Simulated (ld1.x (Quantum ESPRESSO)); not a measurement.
**A PAW potential for osmium, from input to tests**

Task: generate the file, and judge it by its errors in other configurations, its logarithmic derivatives, its ghosts and its cutoff.

Program: ld1.x (Quantum ESPRESSO) 7.5. Reference atom: PBEsol, scalar-relativistic, spherical and spin-unpolarised. All values are calculated.

## Step 1: The atom and the settings

Typed settings, in words:

- element: osmium (Os, Z = 76)
- type: PAW
- frozen core: [Kr] 4d10 4f14
- valence charge: 16
- reference configuration: 5s2 5p6 5d6 6s2 6p0
- partial waves: 5s (bound): rcut 1.30, rcutus 1.40 bohr; 6s (bound): rcut 1.30, rcutus 1.40 bohr; 5p (bound): rcut 2.10, rcutus 2.20 bohr; 6p (bound, empty): rcut 2.10, rcutus 2.20 bohr; 5d (bound): rcut 2.25, rcutus 3.10 bohr; 5d channel at 0.2 Ry: rcut 2.25, rcutus 3.10 bohr
- local potential: all-electron potential smoothed inside 2.15 bohr (lloc = -1)
- core correction: Bessel-smoothed model core, default radius (core density twice the valence density)
- augmentation charge: BESSEL, radius 1.50 bohr

The outer shells as boxes (Hund's rule for the drawing; the calculation is spin-unpolarised):

```
[Kr] core
4d [↑↓][↑↓][↑↓][↑↓][↑↓]
4f [↑↓][↑↓][↑↓][↑↓][↑↓][↑↓][↑↓]
5s [↑↓]
5p [↑↓][↑↓][↑↓]
5d [↑↓][↑ ][↑ ][↑ ][↑ ]
6s [↑↓]
6p [  ][  ][  ]
```

## Step 2: Generating the potential

File Os.in:

```
 &input
   title='Os', zed=76., rel=1, dft='PBESOL', iswitch=3,
   config='[Xe] 4f14 5d6 6s2 6p0',
   nld=3, rlderiv=3.35, eminld=-9.0, emaxld=5.0, deld=0.04
 /
 &inputp
   pseudotype=3, lpaw=.true., tm=.true., lloc=-1, rcloc=2.15,
   nlcc=.true., new_core_ps=.true.,
   which_augfun='BESSEL', rmatch_augfun=1.50,
   file_pseudopw='Os.UPF', file_wfcaegen='ae.wfc', file_wfcncgen='nc.wfc', file_beta='beta', file_chi='chi', file_wfcusgen='us.wfc'
 /
6
5S  1  0   2.00   0.00  1.30  1.40  0.0
6S  2  0   2.00   0.00  1.30  1.40  0.0
5P  2  1   6.00   0.00  2.10  2.20  0.0
6P  3  1   0.00   0.00  2.10  2.20  0.0
5D  3  2   6.00   0.00  2.25  3.10  0.0
5D  3  2   0.00   0.20  2.25  3.10  0.0
 &test
   configts(1)='5s2 5p6 5d6 6s2 6p0'
 /
```

Launch:

```sh
$ ld1.x < Os.in > Os.out
```

What the program wrote to Os.out (without the banner and most projector matrices):

```text
     Program LD1 v.7.5
     --------------------------- All-electron run ----------------------------

     Os
     scalar relativistic calculation

     atomic number is 76.00
     dft =PBESOL   lsd =0 sic =0 latt =0  beta=0.20 tr2=1.0E-14
     Exchange-correlation= PBESOL
                           (   1   4  10   8   0   0   0)
     mesh =1275 r(mesh) =  98.91557 a.u. xmin = -7.00 dx = 0.01250
     1 Ry =  13.60569312 eV, c = 137.03599908

     n l     nl                  e(Ry)          e(Ha)          e(eV)
     1 0     1S 1( 2.00)     -5428.1758     -2714.0879    -73854.0935
     2 0     2S 1( 2.00)      -945.3856      -472.6928    -12862.6268
     2 1     2P 1( 6.00)      -823.2099      -411.6050    -11200.3415
     3 0     3S 1( 2.00)      -219.9895      -109.9948     -2993.1102
     3 1     3P 1( 6.00)      -184.1242       -92.0621     -2505.1369
     4 0     4S 1( 2.00)       -46.4009       -23.2004      -631.3158
     4 1     4P 1( 6.00)       -34.6380       -17.3190      -471.2743
     3 2     3D 1(10.00)      -144.0654       -72.0327     -1960.1092
     5 0     5S 1( 2.00)        -6.7323        -3.3662       -91.5981
     5 1     5P 1( 6.00)        -3.7382        -1.8691       -50.8611
     4 2     4D 1(10.00)       -20.0430       -10.0215      -272.6991
     4 3     4F 1(14.00)        -3.8235        -1.9118       -52.0217
     5 2     5D 1( 6.00)        -0.4620        -0.2310        -6.2855
     6 0     6S 1( 2.00)        -0.4548        -0.2274        -6.1873
     6 1     6P 1( 0.00)        -0.0906        -0.0453        -1.2329

     final scf error:  2.9E-16 reached in  29 iterations

     Etot =  -34497.821360 Ry,  -17248.910680 Ha, -469366.770842 eV

     Ekin =   38242.691081 Ry,   19121.345541 Ha,  520318.319048 eV
     Encl =  -85517.352213 Ry,  -42758.676107 Ha,-1163522.850902 eV
     Eh   =   13443.271206 Ry,    6721.635603 Ha,  182905.022594 eV
     Exc  =    -666.431434 Ry,    -333.215717 Ha,   -9067.261582 eV

     normalization and overlap integrals

     s(1S/1S) =  1.000000  <r> =   0.0177  <r2> =    0.0004  r(max) =   0.0110
     s(2S/2S) =  1.000000  <r> =   0.0749  <r2> =    0.0066  r(max) =   0.0636
     s(2P/2P) =  1.000000  <r> =   0.0673  <r2> =    0.0055  r(max) =   0.0520
     s(3S/3S) =  1.000000  <r> =   0.1939  <r2> =    0.0430  r(max) =   0.1794
     s(3P/3P) =  1.000000  <r> =   0.1946  <r2> =    0.0439  r(max) =   0.1772
     s(4S/4S) =  1.000000  <r> =   0.4319  <r2> =    0.2106  r(max) =   0.4042
     s(4P/4P) =  1.000000  <r> =   0.4596  <r2> =    0.2402  r(max) =   0.4250
     s(3D/3D) =  1.000000  <r> =   0.1762  <r2> =    0.0364  r(max) =   0.1450
     s(5S/5S) =  1.000000  <r> =   1.0056  <r2> =    1.1355  r(max) =   0.9110
     s(5P/5P) =  1.000000  <r> =   1.1694  <r2> =    1.5497  r(max) =   1.0323
     s(4D/4D) =  1.000000  <r> =   0.4891  <r2> =    0.2769  r(max) =   0.4357
     s(4F/4F) =  1.000000  <r> =   0.5566  <r2> =    0.3823  r(max) =   0.4042
     s(5D/5D) =  1.000000  <r> =   1.8164  <r2> =    3.9945  r(max) =   1.3590
     s(6S/6S) =  1.000000  <r> =   2.9655  <r2> =   10.0668  r(max) =   2.4763
     s(6P/6P) =  1.000000  <r> =   4.6432  <r2> =   25.6773  r(max) =   3.5140

     ------------------------ End of All-electron run ------------------------

     --------------------- Generating PAW atomic setup --------------------

      Generating local potential from pseudized AE potential:
      Matching radius rcloc =   2.1500

      Local pseudo, rcloc= 2.158 Estimated cut-off energy=     5.40 Ry

      Computing core charge for nlcc:

       r > 0.80 : true rho core
      Core charge pseudized with two Bessel functions
      Integrated core pseudo-charge :  29.81
      Wfc-us  5S rcutus= 1.411  Estimated cut-off energy=    26.83 Ry
      Wfc-us  6S rcutus= 1.411  Estimated cut-off energy=    51.04 Ry
      Wfc-us  5P rcutus= 2.213  Estimated cut-off energy=    18.09 Ry
      Wfc-us  6P rcutus= 2.213  Estimated cut-off energy=    33.82 Ry
      Wfc-us  5D rcutus= 3.063  Estimated cut-off energy=    12.75 Ry
      Wfc-us  5D rcutus= 3.063  Estimated cut-off energy=    22.47 Ry

     Required augmentation: BESSEL   radius:    1.500000
     Suggested rho cutoff for augmentation:  44.01 Ry

     Estimated PAW energy = -822.744188 Ryd

     The PAW screened D coefficients
     2.24679     0.90592     0.00000     0.00000     0.00000     0.00000
     0.90592     0.24737     0.00000     0.00000     0.00000     0.00000
     0.00000     0.00000    -2.72232     0.24300     0.00000     0.00000
     0.00000     0.00000     0.24300    -0.34062     0.00000     0.00000
     0.00000     0.00000     0.00000     0.00000    -0.53624    -0.17674
     0.00000     0.00000     0.00000     0.00000    -0.17674    -0.87895

     The PAW descreened D coefficients (US)
    -0.91031    -0.32371     0.00000     0.00000     0.00000     0.00000
    -0.32371    -0.15584     0.00000     0.00000     0.00000     0.00000
     0.00000     0.00000     3.48486    -1.47893     0.00000     0.00000
     0.00000     0.00000    -1.47893    -2.58689     0.00000     0.00000
     0.00000     0.00000     0.00000     0.00000     6.84438     0.17428
     0.00000     0.00000     0.00000     0.00000     0.17428    -6.07949

     ------------------- End of pseudopotential generation -------------------

     [... the all-electron block is printed once more ...]


     Computing logarithmic derivative in   3.36368
     Computing logarithmic derivative in   3.36368
     Computing the partial wave expansion
     R is outside the sphere for l=    0 j= 0.00
     R is outside the sphere for l=    0 j= 0.00
     R is outside the sphere for l=    1 j= 0.00
     R is outside the sphere for l=    1 j= 0.00
     R is outside the sphere for l=    2 j= 0.00
     R is outside the sphere for l=    2 j= 0.00

     ---------------------- Testing the pseudopotential ----------------------

     Os
     scalar relativistic calculation

     atomic number is 76.00   valence charge is 16.00
     dft = SLA  PW   PSX  PSC   lsd =0 sic =0 latt =0  beta=0.20 tr2=1.0E-14
     mesh =1275 r(mesh) =  98.91557 xmin = -7.00 dx = 0.01250

     n l     nl             e AE (Ry)        e PS (Ry)    De AE-PS (Ry)
     1 0     5S   1( 2.00)       -6.73233       -6.73229       -0.00004
     2 1     5P   1( 6.00)       -3.73822       -3.73819       -0.00003
     3 2     5D   1( 6.00)       -0.46198       -0.46197       -0.00000
     2 0     6S   1( 2.00)       -0.45476       -0.45475       -0.00000
     3 1     6P   1( 0.00)       -0.09062       -0.09062       -0.00000

     eps = 3.3E-15  iter = 11

     Etot =  -34497.821360 Ry,  -17248.910680 Ha, -469366.770842 eV
     Etotps =  -822.744183 Ry,    -411.372091 Ha,  -11194.004868 eV

     Ekin =     327.878880 Ry,     163.939440 Ha,    4461.019419 eV
     Encl =    -633.334003 Ry,    -316.667001 Ha,   -8616.948085 eV
     Ehrt =     149.142637 Ry,      74.571318 Ha,    2029.188949 eV
     Ecxc =    -666.431697 Ry,    -333.215848 Ha,   -9067.265151 eV
     (Ecc =    -119.529957 Ry,     -59.764979 Ha,   -1626.287915 eV)

     ---------------------- End of pseudopotential test ----------------------
```

Wall time 2.7 s (1 thread of Neoverse-V1, shared host). (Generation and the later configuration tests together.)

Partial waves on a coarse radial grid (AE all-electron, PS pseudo):

| r (bohr) | 5s AE | 5s PS |
| --- | --- | --- |
| 0.155 | 0.4343 | 0.5413 |
| 0.310 | -0.6043 | 1.0025 |
| 0.465 | -0.2511 | 1.3226 |
| 0.620 | 0.5899 | 1.4731 |
| 0.775 | 1.0799 | 1.4617 |
| 0.930 | 1.1912 | 1.3266 |
| 1.085 | 1.0852 | 1.1219 |
| 1.240 | 0.8947 | 0.8998 |
| 1.395 | 0.6951 | 0.6952 |
| 1.550 | 0.5199 | 0.5199 |
| 1.705 | 0.3790 | 0.3790 |
| 1.860 | 0.2713 | 0.2713 |
| 2.015 | 0.1918 | 0.1918 |
| 2.170 | 0.1343 | 0.1343 |
| 2.325 | 0.0933 | 0.0933 |
| 2.480 | 0.0645 | 0.0645 |
| 2.635 | 0.0443 | 0.0443 |
| 2.790 | 0.0304 | 0.0304 |
| 2.945 | 0.0208 | 0.0208 |
| 3.100 | 0.0142 | 0.0142 |
| 3.255 | 0.0096 | 0.0096 |
| 3.410 | 0.0066 | 0.0066 |
| 3.565 | 0.0044 | 0.0044 |
| 3.720 | 0.0030 | 0.0030 |
| 3.875 | 0.0020 | 0.0020 |
| 4.030 | 0.0014 | 0.0014 |

(Continued in part 2 of 2.)
